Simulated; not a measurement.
# CaSiB3: one candidate structure, part 2 of 3

Aim: relax CaSiB3 from this start, ilmenite type (R-3, No. 148), and see where it ends.

DFT PBE, scalar-relativistic, plane waves, PAW. Earlier steps stand in the parts before.

**3. Rough relaxation on the coarse mesh**

File input.yaml:

```yaml
crystal:
  lattice:
    - [2.7365969835, 1.5799750051, 5.0525259197]
    - [-2.7365969835, 1.5799750051, 5.0525259197]
    - [0.0, -3.1599500101, 5.0525259197]
  atoms:
    - { symbol: Ca, position: [0.64458, 0.64458, 0.64458] }
    - { symbol: Ca, position: [0.35542, 0.35542, 0.35542] }
    - { symbol: Si, position: [0.85355, 0.85355, 0.85355] }
    - { symbol: Si, position: [0.14645, 0.14645, 0.14645] }
    - { symbol: B, position: [0.7786, 0.04915, 0.4377] }
    - { symbol: B, position: [0.04915, 0.4377, 0.7786] }
    - { symbol: B, position: [0.4377, 0.7786, 0.04915] }
    - { symbol: B, position: [0.2214, 0.95085, 0.5623] }
    - { symbol: B, position: [0.95085, 0.5623, 0.2214] }
    - { symbol: B, position: [0.5623, 0.2214, 0.95085] }
basis:
  ecutwfc: 420
kpoints:
  mp_grid: { grid: [6, 6, 6] }
hamiltonian:
  xc: pbe
scf:
  occupations: { method: gaussian, width: 0.1 }
  lower_state_search: "off"
output:
  forces: true
  stress: true
  eigenvalues: true
relax:
  adjacent_minimum: "off"
  f_tol: 0.04
  max_steps: 70
  cell: { stress_tol: 0.4 }
```

Run with:

```sh
dft run input.yaml --threads 1 --pin off --max-ram 2560MiB --backend cpu --events-out ev --progress --plain --runs-dir out
```

Output:

```text
Warning: RAYON_NUM_THREADS=1 ignored (pool sized by the plan → 1); use --threads N
Engine: dft, aarch64-unknown-linux-gnu
Pseudopotentials: kind: paw
Pseudopotential: Ca, paw, valence charge 10, recommended cutoff 420 eV (normal), Ca.paw
Pseudopotential: Si, paw, valence charge 4, recommended cutoff 420 eV (normal), Si.paw
Pseudopotential: B, paw, valence charge 3, recommended cutoff 420 eV (normal), B.paw
Functional definition: PBE
  parameter kappa = 0.804
  parameter beta = 0.06672455060314922
  exchange = pbe_x(kappa = kappa, mu = beta*pi^2/3)
  correlation = pbe_c(beta = beta)
Crystal: 10 atoms, lattice volume = 131.075 Å³
Basis set: ecut = 420 eV, 2549 PW (Γ), exchange–correlation on 80×80×80 points (8 copies of the dense FFT grid, shifted against one another)
Bands: 33, of which v1, the nominal top of the filled ones, is band 23 counted from 1 (22 counted from 0)
Symmetry: 6 space group operations
Space group: R-3 (ITA 148), of the structure as read, at distance tolerance 5.1e-5 Å
k-points: 40 of 216
Non-local potential: Ca, projectors of the file, l = 0: 3, l = 1: 2, l = 2: 2
Non-local potential: Si, projectors of the file, l = 0: 2, l = 1: 2, l = 2: 2
Non-local potential: B, projectors of the file, l = 0: 2, l = 1: 2, l = 2: 1
PAW form: soft (Blöchl's): semilocal exchange-correlation on the pseudo side does not see the compensation charge
PAW one-centre angular grid: Ca, 110 points (default); XC on 64 Gauss nodes
PAW one-centre angular grid: Si, 110 points (default); XC on 64 Gauss nodes
PAW one-centre angular grid: B, 110 points (default); XC on 64 Gauss nodes
Initial density: superposition of atomic densities (neutral atoms: chi_scale 0, normalization atom), corrected by the library's trained network
Initial wavefunctions: pseudopotential atomic-orbital guess
Functional: x = pbe(κ = 0.804, μ = 0.2195149727645171), c = pbe(β = 0.06672455060314922)
SCF iter   1: F=—  HF=-5823.733919 eV  |F-HF|=—  |Δ(HF+E_count)|=         —  Δρ=4.48e-3  dr2=3.91e-2  ethr=1.77e-3  ⟨swp⟩=8.0  Hψ=6838  notcnv=0
preconditioner: auto → Kerker (q_TF=auto, 2.291 Å⁻¹)  [metal: Δε(μ)=0.008 eV  Ē_g=10.743 eV  σ=0.100 eV  W_gap=0.05  n_scr=20 (ndim 8)  ℏωp=21.0 eV  f_vac=0.000  D(μ)=5.71/eV (n_scr^D=58)]
SCF iter   2: F=—  HF=-5823.732037 eV  |F-HF|=—  |Δ(HF+E_count)|=   1.88e-3  Δρ=2.43e-3  dr2=1.02e-2  ethr=8.50e-5  ⟨swp⟩=1.0  Hψ=1640  notcnv=0
SCF iter   3: F=—  HF=-5823.731244 eV  |F-HF|=—  |Δ(HF+E_count)|=   7.94e-4  Δρ=4.56e-4  dr2=4.01e-4  ethr=2.22e-5  ⟨swp⟩=2.4  Hψ=1748  notcnv=0
SCF iter   4: F=—  HF=-5823.731237 eV  |F-HF|=—  |Δ(HF+E_count)|=   7.18e-6  Δρ=1.56e-4  dr2=5.01e-5  ethr=8.72e-7  ⟨swp⟩=2.4  Hψ=1744  notcnv=0
SCF iter   5: F=—  HF=-5823.731236 eV  |F-HF|=—  |Δ(HF+E_count)|=   2.46e-7  Δρ=3.76e-5  dr2=3.31e-6  ethr=1.09e-7  ⟨swp⟩=2.4  Hψ=1788  notcnv=0
SCF iter   6: F=—  HF=-5823.731237 eV  |F-HF|=—  |Δ(HF+E_count)|=   8.74e-7  Δρ=1.28e-5  dr2=3.43e-7  ethr=7.20e-9  ⟨swp⟩=2.4  Hψ=1905  notcnv=0
SCF iter   7: F=-5823.731237 eV  HF=-5823.731237 eV  |F-HF|=1.30e-9  |Δ(HF+E_count)|=   1.47e-7  Δρ=3.05e-6  dr2=1.59e-8  ethr=2.17e-10  ⟨swp⟩=8.7  Hψ=5573  notcnv=0
SCF 1 converged in 7 iterations: F = -5823.731237 eV  dr2 = 1.59e-8
relax step   1: F+E_penalty+E_count = -5823.73123745 eV  Δ(F+E_penalty+E_count) = +0.000e0 eV  max|allowed force component| = 2.449e0 eV/Å  Δτ_max = 0.0000 Å  P = +19.713 GPa  Ω = 131.075 Å³  (7 SCF iters, dr2 threshold 1.00e-7 eV, accepted)
Crystal: 10 atoms, lattice volume = 147.614 Å³
Basis set: ecut = 420 eV, 2873 PW (Γ), exchange–correlation on 80×80×80 points (8 copies of the dense FFT grid, shifted against one another)
Initial density: handed on by an earlier stage of this run
Initial wavefunctions: those handed on with the density
SCF iter   1: F=—  HF=-5828.868452 eV  |F-HF|=—  |Δ(HF+E_count)|=         —  Δρ=2.18e-2  dr2=2.19e0  ethr=3.10e-3  ⟨swp⟩=8.1  Hψ=6133  notcnv=0
preconditioner: auto → Kerker (q_TF=auto, 2.246 Å⁻¹)  [metal: Δε(μ)=0.025 eV  Ē_g=6.510 eV  σ=0.100 eV  W_gap=0.14  n_scr=26 (ndim 8)  ℏωp=16.7 eV  f_vac=0.000  D(μ)=4.82/eV (n_scr^D=34)]
SCF iter   2: F=—  HF=-5828.522714 eV  |F-HF|=—  |Δ(HF+E_count)|=   3.46e-1  Δρ=1.28e-2  dr2=8.15e-1  ethr=3.10e-3  ⟨swp⟩=2.0  Hψ=1842  notcnv=0  defer=42
SCF iter   3: F=—  HF=-5828.318276 eV  |F-HF|=—  |Δ(HF+E_count)|=   2.04e-1  Δρ=2.43e-3  dr2=1.40e-2  ethr=1.77e-3  ⟨swp⟩=2.1  Hψ=1981  notcnv=0  defer=44
SCF iter   4: F=—  HF=-5828.316657 eV  |F-HF|=—  |Δ(HF+E_count)|=   1.62e-3  Δρ=6.96e-4  dr2=1.19e-3  ethr=3.04e-5  ⟨swp⟩=2.7  Hψ=2208  notcnv=0  defer=44
SCF iter   5: F=—  HF=-5828.316775 eV  |F-HF|=—  |Δ(HF+E_count)|=   1.18e-4  Δρ=1.81e-4  dr2=9.05e-5  ethr=2.59e-6  ⟨swp⟩=2.2  Hψ=2114  notcnv=0  defer=44
SCF iter   6: F=—  HF=-5828.316770 eV  |F-HF|=—  |Δ(HF+E_count)|=   4.57e-6  Δρ=6.18e-5  dr2=8.79e-6  ethr=1.97e-7  ⟨swp⟩=2.0  Hψ=2069  notcnv=0  defer=44
SCF iter   7: F=-5828.316773 eV  HF=-5828.316773 eV  |F-HF|=9.50e-9  |Δ(HF+E_count)|=   2.28e-6  Δρ=1.91e-5  dr2=8.17e-7  ethr=2.17e-9  ⟨swp⟩=10.7  Hψ=6467  notcnv=0
SCF 2 converged in 7 iterations: F = -5828.316773 eV  dr2 = 8.17e-7
relax step   2: F+E_penalty+E_count = -5828.31677273 eV  Δ(F+E_penalty+E_count) = -4.586e0 eV  max|allowed force component| = 1.795e0 eV/Å  Δτ_max = 0.1789 Å  P = +5.711 GPa  Ω = 147.614 Å³  energy of the carried Pulay correction = -8.716e-3 eV  (7 SCF iters, dr2 threshold 1.00e-6 eV, accepted)
Crystal: 10 atoms, lattice volume = 151.174 Å³
Basis set: ecut = 420 eV, 2921 PW (Γ), exchange–correlation on 80×80×80 points (8 copies of the dense FFT grid, shifted against one another)
SCF iter   1: F=—  HF=-5831.307846 eV  |F-HF|=—  |Δ(HF+E_count)|=         —  Δρ=2.15e-2  dr2=1.46e0  ethr=3.10e-3  ⟨swp⟩=8.7  Hψ=6300  notcnv=0
preconditioner: auto → Kerker (q_TF=auto, 2.238 Å⁻¹)  [metal: Δε(μ)=0.003 eV  Ē_g=7.098 eV  σ=0.100 eV  W_gap=0.02  n_scr=26 (ndim 8)  ℏωp=16.5 eV  f_vac=0.000  D(μ)=4.79/eV (n_scr^D=26)]
SCF iter   2: F=—  HF=-5831.037700 eV  |F-HF|=—  |Δ(HF+E_count)|=   2.70e-1  Δρ=1.18e-2  dr2=4.70e-1  ethr=3.10e-3  ⟨swp⟩=2.0  Hψ=1796  notcnv=0  defer=91
SCF iter   3: F=—  HF=-5830.915306 eV  |F-HF|=—  |Δ(HF+E_count)|=   1.22e-1  Δρ=1.59e-3  dr2=4.81e-3  ethr=1.02e-3  ⟨swp⟩=2.8  Hψ=2015  notcnv=0  defer=93
SCF iter   4: F=—  HF=-5830.915048 eV  |F-HF|=—  |Δ(HF+E_count)|=   2.58e-4  Δρ=4.43e-4  dr2=7.01e-4  ethr=1.05e-5  ⟨swp⟩=2.2  Hψ=1913  notcnv=0  defer=93
SCF iter   5: F=—  HF=-5830.914974 eV  |F-HF|=—  |Δ(HF+E_count)|=   7.40e-5  Δρ=1.05e-4  dr2=3.00e-5  ethr=1.52e-6  ⟨swp⟩=2.3  Hψ=1736  notcnv=0  defer=93
SCF iter   6: F=—  HF=-5830.914983 eV  |F-HF|=—  |Δ(HF+E_count)|=   8.79e-6  Δρ=3.05e-5  dr2=2.89e-6  ethr=6.53e-8  ⟨swp⟩=2.7  Hψ=2043  notcnv=0  defer=93
SCF iter   7: F=-5830.914984 eV  HF=-5830.914984 eV  |F-HF|=1.03e-7  |Δ(HF+E_count)|=   1.27e-6  Δρ=9.90e-6  dr2=2.03e-7  ethr=2.17e-9  ⟨swp⟩=11.2  Hψ=6571  notcnv=0
SCF 3 converged in 7 iterations: F = -5830.914984 eV  dr2 = 2.03e-7
relax step   3: F+E_penalty+E_count = -5830.91498391 eV  Δ(F+E_penalty+E_count) = -2.598e0 eV  max|allowed force component| = 1.228e0 eV/Å  Δτ_max = 0.1958 Å  P = +4.252 GPa  Ω = 151.174 Å³  energy of the carried Pulay correction = -1.046e-2 eV  (7 SCF iters, dr2 threshold 1.00e-6 eV, accepted)
[... from here on, the SCF cycles and remarks between the steps are left out ...]
relax step   4: F+E_penalty+E_count = -5833.04897671 eV  Δ(F+E_penalty+E_count) = -2.134e0 eV  max|allowed force component| = 1.357e0 eV/Å  Δτ_max = 0.1949 Å  P = +3.337 GPa  Ω = 155.325 Å³  energy of the carried Pulay correction = -1.244e-2 eV  (7 SCF iters, dr2 threshold 1.00e-6 eV, accepted)
relax step   5: F+E_penalty+E_count = -5832.94267550 eV  Δ(F+E_penalty+E_count) = +1.063e-1 eV  max|allowed force component| = 2.383e0 eV/Å  Δτ_max = 0.1140 Å  P = +2.776 GPa  Ω = 158.313 Å³  energy of the carried Pulay correction = -1.383e-2 eV  (7 SCF iters, dr2 threshold 1.00e-6 eV, rejected (line search))
relax step   6: F+E_penalty+E_count = -5833.35566541 eV  Δ(F+E_penalty+E_count) = -3.067e-1 eV  max|allowed force component| = 4.771e-1 eV/Å  Δτ_max = 0.0779 Å  P = -0.918 GPa  Ω = 159.130 Å³  energy of the carried Pulay correction = -1.420e-2 eV  (9 SCF iters, accepted)
relax step   7: F+E_penalty+E_count = -5833.54978805 eV  Δ(F+E_penalty+E_count) = -1.941e-1 eV  max|allowed force component| = 2.896e-1 eV/Å  Δτ_max = 0.1000 Å  P = -0.367 GPa  Ω = 157.808 Å³  energy of the carried Pulay correction = -1.359e-2 eV  (7 SCF iters, dr2 threshold 1.00e-6 eV, accepted)
relax step   8: F+E_penalty+E_count = -5833.89754342 eV  Δ(F+E_penalty+E_count) = -3.478e-1 eV  max|allowed force component| = 3.367e-1 eV/Å  Δτ_max = 0.1435 Å  P = -2.450 GPa  Ω = 153.904 Å³  energy of the carried Pulay correction = -1.177e-2 eV  (7 SCF iters, dr2 threshold 1.00e-6 eV, accepted)
relax step   9: F+E_penalty+E_count = -5835.24264405 eV  Δ(F+E_penalty+E_count) = -1.345e0 eV  max|allowed force component| = 1.282e0 eV/Å  Δτ_max = 0.1914 Å  P = -7.513 GPa  Ω = 147.556 Å³  energy of the carried Pulay correction = -8.687e-3 eV  (7 SCF iters, dr2 threshold 1.00e-6 eV, accepted)
relax step  10: F+E_penalty+E_count = -5838.11010807 eV  Δ(F+E_penalty+E_count) = -2.867e0 eV  max|allowed force component| = 1.810e0 eV/Å  Δτ_max = 0.1688 Å  P = -10.814 GPa  Ω = 137.473 Å³  energy of the carried Pulay correction = -3.498e-3 eV  (6 SCF iters, dr2 threshold 1.00e-6 eV, accepted)
relax step  11: F+E_penalty+E_count = -5840.59011303 eV  Δ(F+E_penalty+E_count) = -2.480e0 eV  max|allowed force component| = 1.323e0 eV/Å  Δτ_max = 0.1090 Å  P = -7.489 GPa  Ω = 127.613 Å³  energy of the carried Pulay correction = +1.965e-3 eV  (6 SCF iters, dr2 threshold 1.00e-6 eV, accepted)
relax step  12: F+E_penalty+E_count = -5841.21775085 eV  Δ(F+E_penalty+E_count) = -6.276e-1 eV  max|allowed force component| = 1.086e0 eV/Å  Δτ_max = 0.1304 Å  P = +6.988 GPa  Ω = 117.033 Å³  energy of the carried Pulay correction = +8.312e-3 eV  (6 SCF iters, dr2 threshold 1.00e-6 eV, accepted)
relax step  13: F+E_penalty+E_count = -5841.41883314 eV  Δ(F+E_penalty+E_count) = -2.011e-1 eV  max|allowed force component| = 2.355e-1 eV/Å  Δτ_max = 0.0538 Å  P = -0.594 GPa  Ω = 121.960 Å³  energy of the carried Pulay correction = +5.290e-3 eV  (6 SCF iters, dr2 threshold 1.00e-6 eV, accepted)
relax step  14: F+E_penalty+E_count = -5841.44432773 eV  Δ(F+E_penalty+E_count) = -2.549e-2 eV  max|allowed force component| = 1.695e-1 eV/Å  Δτ_max = 0.0234 Å  P = -0.065 GPa  Ω = 121.375 Å³  energy of the carried Pulay correction = +5.643e-3 eV  (6 SCF iters, dr2 threshold 1.00e-6 eV, accepted)
relax step  15: F+E_penalty+E_count = -5841.44790726 eV  Δ(F+E_penalty+E_count) = -3.580e-3 eV  max|allowed force component| = 9.490e-2 eV/Å  Δτ_max = 0.0125 Å  P = -0.078 GPa  Ω = 121.285 Å³  energy of the carried Pulay correction = +5.697e-3 eV  (4 SCF iters, dr2 threshold 1.00e-6 eV, accepted)
relax step  16: F+E_penalty+E_count = -5841.44987709 eV  Δ(F+E_penalty+E_count) = -1.970e-3 eV  max|allowed force component| = 1.486e-2 eV/Å  Δτ_max = 0.0188 Å  P = +0.073 GPa  Ω = 120.845 Å³  energy of the carried Pulay correction = +5.964e-3 eV  (4 SCF iters, dr2 threshold 5.63e-7 eV, accepted)
Basis set: ecut = 420 eV, 2351 PW (Γ), exchange–correlation on 90×90×90 points (8 copies of the dense FFT grid, shifted against one another)
Initial wavefunctions: pseudopotential atomic-orbital guess (no wavefunctions were taken with the density)
iter 1 solved again at ethr=1.94e-7 eV; its pass at ethr=3.10e-3 eV (dr2=8.92e-5 eV) is discarded
SCF iter   1: F=—  HF=-5841.445933 eV  |F-HF|=—  |Δ(HF+E_count)|=         —  Δρ=1.73e-4  dr2=3.56e-6  ethr=1.94e-7  ⟨swp⟩=3.1  Hψ=10653  notcnv=0
preconditioner: auto → Kerker (q_TF=auto, 2.323 Å⁻¹)  [metal: Δε(μ)=0.051 eV  Ē_g=8.687 eV  σ=0.100 eV  W_gap=0.28  n_scr=20 (ndim 8)  ℏωp=18.5 eV  f_vac=0.000  D(μ)=1.54/eV (n_scr^D=8)]
SCF iter   2: F=—  HF=-5841.445927 eV  |F-HF|=—  |Δ(HF+E_count)|=   5.56e-6  Δρ=9.25e-5  dr2=1.03e-6  ethr=7.74e-9  ⟨swp⟩=2.8  Hψ=1964  notcnv=0
SCF iter   3: F=-5841.445935 eV  HF=-5841.445935 eV  |F-HF|=1.35e-9  |Δ(HF+E_count)|=   8.12e-6  Δρ=2.68e-6  dr2=4.76e-9  ethr=1.39e-11  ⟨swp⟩=5.6  Hψ=6599  notcnv=0
SCF 17 converged in 3 iterations: F = -5841.445935 eV  dr2 = 4.76e-9
relax step  17: F+E_penalty+E_count = -5841.44593544 eV  Δ(F+E_penalty+E_count) = +3.942e-3 eV  max|allowed force component| = 1.312e-2 eV/Å  Δτ_max = 0.0000 Å  P = +0.060 GPa  Ω = 120.845 Å³  stress off target by 1.32e-1 GPa  SCF on the basis re-selected at this cell (its energy is not comparable with the rows above)  (3 SCF iters)
basis re-selected at this cell: Δ(F+E_penalty+E_count) = +3.942e-3 eV, ΔP = -0.013 GPa vs the last step (what re-selecting the basis moved, of the pressure what is left beyond the Pulay correction that the steps carried, after the strain that the cell walked since its last selection, with what the two solves' SCF thresholds leave and, on support functions, any second-order correction that the steps lacked; it is no measure of the basis error at this ecutwfc). The dense FFT grid was sized anew with the basis: this SCF ran on 45×45×45 points, the steps before it on 40×40×40, so part of this shift can come from that change (see relax.cell in the input reference). This SCF's stress stands 1.32e-1 GPa from its target on what of the cell is left free (relax.cell.stress_tol is 4.00e-1 GPa) and its largest allowed force component is 1.31e-2 eV/Å (relax.f_tol is 4.00e-2 eV/Å): within both
SCF converged after 3 iterations
Free energy (F): -5841.445935 eV
Harris-Foulkes:  -5841.445935 eV  (|F-HF|=1.35e-9)
Internal energy: -5841.438216 eV  (E = F + TS)
E sigma→0 (E₀):  -5841.442076 eV
Entropy (-TS):   -0.007720 eV (-0.772 meV/atom)
Fermi energy:    9.812093 eV
--- Per-component energies (eV) ---
  E_band       = -146.199620
  E_kinetic    = 940.906220
  E_local      = -1523.234846  (includes V_loc(G=0)·N_el)
  E_nonlocal   = 244.814568
  E_hartree    = 506.259957
  E_xc         = -582.400525
  E_vxc        = -671.270229  (∫ρ·V_xc dr)
  E_paw        = -3213.691414  (= ΣΔE_a)
  E_vpaw       = -149.935597  (= ΣTr[D̂ρ^β])
  E_aug_tail   = -0.000019  (compensation charges beyond the density's cutoff)
  E_ewald      = -2214.092157
  E_smearing   = -0.007720  (= −TS)
  E_closure    = -0.000000  (closes the sum)
  Σ components = -5841.445935   (vs F -5841.445935, Δ=0.00e0)
--- Forces (eV/Å), atoms counted from 1 ---
  atom   1  Ca    -0.00000000    -0.00000000    -0.00917166
  atom   2  Ca     0.00000000     0.00000000     0.00917166
  atom   3  Si     0.00000000    -0.00000000    -0.00580688
  atom   4  Si    -0.00000000     0.00000000     0.00580688
  atom   5  B     -0.00006501    -0.01312494    -0.00363050
  atom   6  B     -0.01133403     0.00661877    -0.00363050
  atom   7  B      0.01139904     0.00650617    -0.00363050
  atom   8  B      0.00006501     0.01312494     0.00363050
  atom   9  B      0.01133403    -0.00661877     0.00363050
  atom  10  B     -0.01139904    -0.00650617     0.00363050
  max |Σ_I F_I| component: 7.37e-18 eV/Å
--- Stress (GPa, compression-positive) ---
        0.023754      -0.000000       0.000000
        0.000000       0.023754       0.000000
        0.000000       0.000000       0.132066
  P = ⅓ Tr σ = 0.0599 GPa (0.599 kbar)
--- Band table (eV; the first three rows and the last of 40) ---
  k-point 0: bands = ["-30.9341", "-30.8746", "-12.0917", "-12.0683", "-12.0683", "-11.9936", "-11.8981", "-11.8981", "-4.3757", "-0.9370", "0.7057", "1.7169", "1.7169", "2.1749", "3.6696", "4.6697", "4.6697", "5.1847", "5.1847", "8.6111", "8.6111", "9.3395", "9.8913", "9.8913", "11.0013", "12.8551", "13.4616", "13.4616", "14.2036", "14.2036", "14.2078", "14.3582", "14.5562"]
  k-point 1: bands = ["-30.9307", "-30.8780", "-12.0990", "-12.0895", "-12.0763", "-11.9730", "-11.8982", "-11.8917", "-4.2301", "-1.3405", "0.7056", "1.6044", "1.9996", "2.1556", "3.6212", "4.7411", "4.7538", "5.4909", "5.5814", "8.2850", "8.6905", "8.9283", "9.8029", "10.0221", "11.7803", "12.5761", "13.0146", "13.1429", "13.3606", "13.7612", "13.9007", "14.0371", "14.5098"]
  k-point 2: bands = ["-30.9220", "-30.8864", "-12.1191", "-12.1144", "-12.0908", "-11.9468", "-11.8950", "-11.8803", "-3.8397", "-2.1030", "0.8557", "1.4157", "1.6329", "2.5152", "4.0721", "4.8216", "4.8920", "6.3547", "6.3922", "7.4501", "7.9511", "8.6304", "10.3654", "10.6182", "11.6074", "11.6588", "12.3323", "12.8643", "12.9449", "13.0561", "13.7815", "13.9490", "14.4953"]
  k-point 39: bands = ["-30.9297", "-30.8790", "-12.0774", "-12.0774", "-12.0637", "-12.0311", "-11.8891", "-11.8891", "-4.0931", "-1.0710", "-0.6667", "1.5742", "1.5742", "3.3158", "5.0862", "5.0862", "5.5931", "5.6355", "5.6355", "7.1638", "8.2803", "8.2803", "8.6466", "8.6466", "11.2386", "11.8861", "12.5849", "12.5849", "13.6223", "13.7639", "14.7039", "14.7039", "15.0186"]
--- Relaxed structure (16 steps of the walk, 15 accepted, 1 SCFs on fresh bases) ---
  F+E_penalty+E_count = -5841.44593544 eV   max|allowed force component| = 1.312e-2 eV/Å   (the final SCF, on the basis selected at the relaxed cell)
  cell:  # Å, volume = 120.8453 Å³
    - [2.5791606332832933, 1.489079085926694, 5.244235712273319]
    - [-2.5791606332832933, 1.489079085926694, 5.244235712273319]
    - [-2.7757157019547288e-18, -2.9781581718014913, 5.244235712288056]
  atoms:
    - { symbol: Ca, position: [0.6189785315641239, 0.6189785315641239, 0.618978531564124] }
    - { symbol: Ca, position: [0.3810214684358762, 0.3810214684358762, 0.38102146843587625] }
    - { symbol: Si, position: [0.9126768614037285, 0.9126768614037285, 0.9126768614037285] }
    - { symbol: Si, position: [0.08732313859627157, 0.08732313859627157, 0.08732313859627157] }
    - { symbol: B, position: [0.895749208113666, -0.10425314418424908, 0.5577754913676783] }
    - { symbol: B, position: [-0.10425314418424908, 0.5577754913676785, 0.8957492081136663] }
    - { symbol: B, position: [0.5577754913676786, 0.8957492081136664, -0.10425314418424875] }
    - { symbol: B, position: [0.10425079188633357, 1.104253144184249, 0.44222450863232154] }
    - { symbol: B, position: [1.1042531441842491, 0.44222450863232166, 0.10425079188633357] }
    - { symbol: B, position: [0.44222450863232166, 0.10425079188633368, 1.104253144184249] }
```

Wall time 3.3 min (1 thread of Arm Neoverse V1, shared host); peak memory 0.46 GiB.

Relaxation path:

| step | E - E(step 1) (eV/cell) | largest force component (eV/Å) | pressure (GPa) | volume (Å³) |
| --- | --- | --- | --- | --- |
| 1 | 0.0000 | 2.4489 | 19.71 | 131.08 |
| 2 | -4.5855 | 1.7952 | 5.71 | 147.61 |
| 3 | -7.1837 | 1.2277 | 4.25 | 151.17 |
| 4 | -9.3177 | 1.3566 | 3.34 | 155.33 |
| 5 | -9.2114 | 2.3830 | 2.78 | 158.31 |
| 6 | -9.6244 | 0.4771 | -0.92 | 159.13 |
| 7 | -9.8186 | 0.2896 | -0.37 | 157.81 |
| 8 | -10.1663 | 0.3367 | -2.45 | 153.90 |
| 9 | -11.5114 | 1.2820 | -7.51 | 147.56 |
| 10 | -14.3789 | 1.8100 | -10.81 | 137.47 |
| 11 | -16.8589 | 1.3232 | -7.49 | 127.61 |
| 12 | -17.4865 | 1.0859 | 6.99 | 117.03 |
| 13 | -17.6876 | 0.2355 | -0.59 | 121.96 |
| 14 | -17.7131 | 0.1695 | -0.06 | 121.37 |
| 15 | -17.7167 | 0.0949 | -0.08 | 121.29 |
| 16 | -17.7186 | 0.0149 | 0.07 | 120.85 |
| 17 | -17.7147 | 0.0131 | 0.06 | 120.85 |

Step 1 is the start. Step 17 repeats the geometry before it on a plane-wave basis chosen anew for that cell, so its energy need not be comparable with the rows above. Step 5 was tried and not accepted.

Lengths and angles in the start's conventional setting:

|  | before | after | change |
| --- | --- | --- | --- |
| a (Å) | 5.473 | 5.158 | -5.8 % |
| b (Å) | 5.473 | 5.158 | -5.8 % |
| c (Å) | 15.158 | 15.733 | +3.8 % |
| volume (Å³/atom) | 13.11 | 12.08 | -7.8 % |
| shortest distance (Å) | 2.015 | 1.743 | -13.5 % |
| space group (0.01 Å) | R-3 | R-3m | changed |

(Continued in part 3 of 3.)
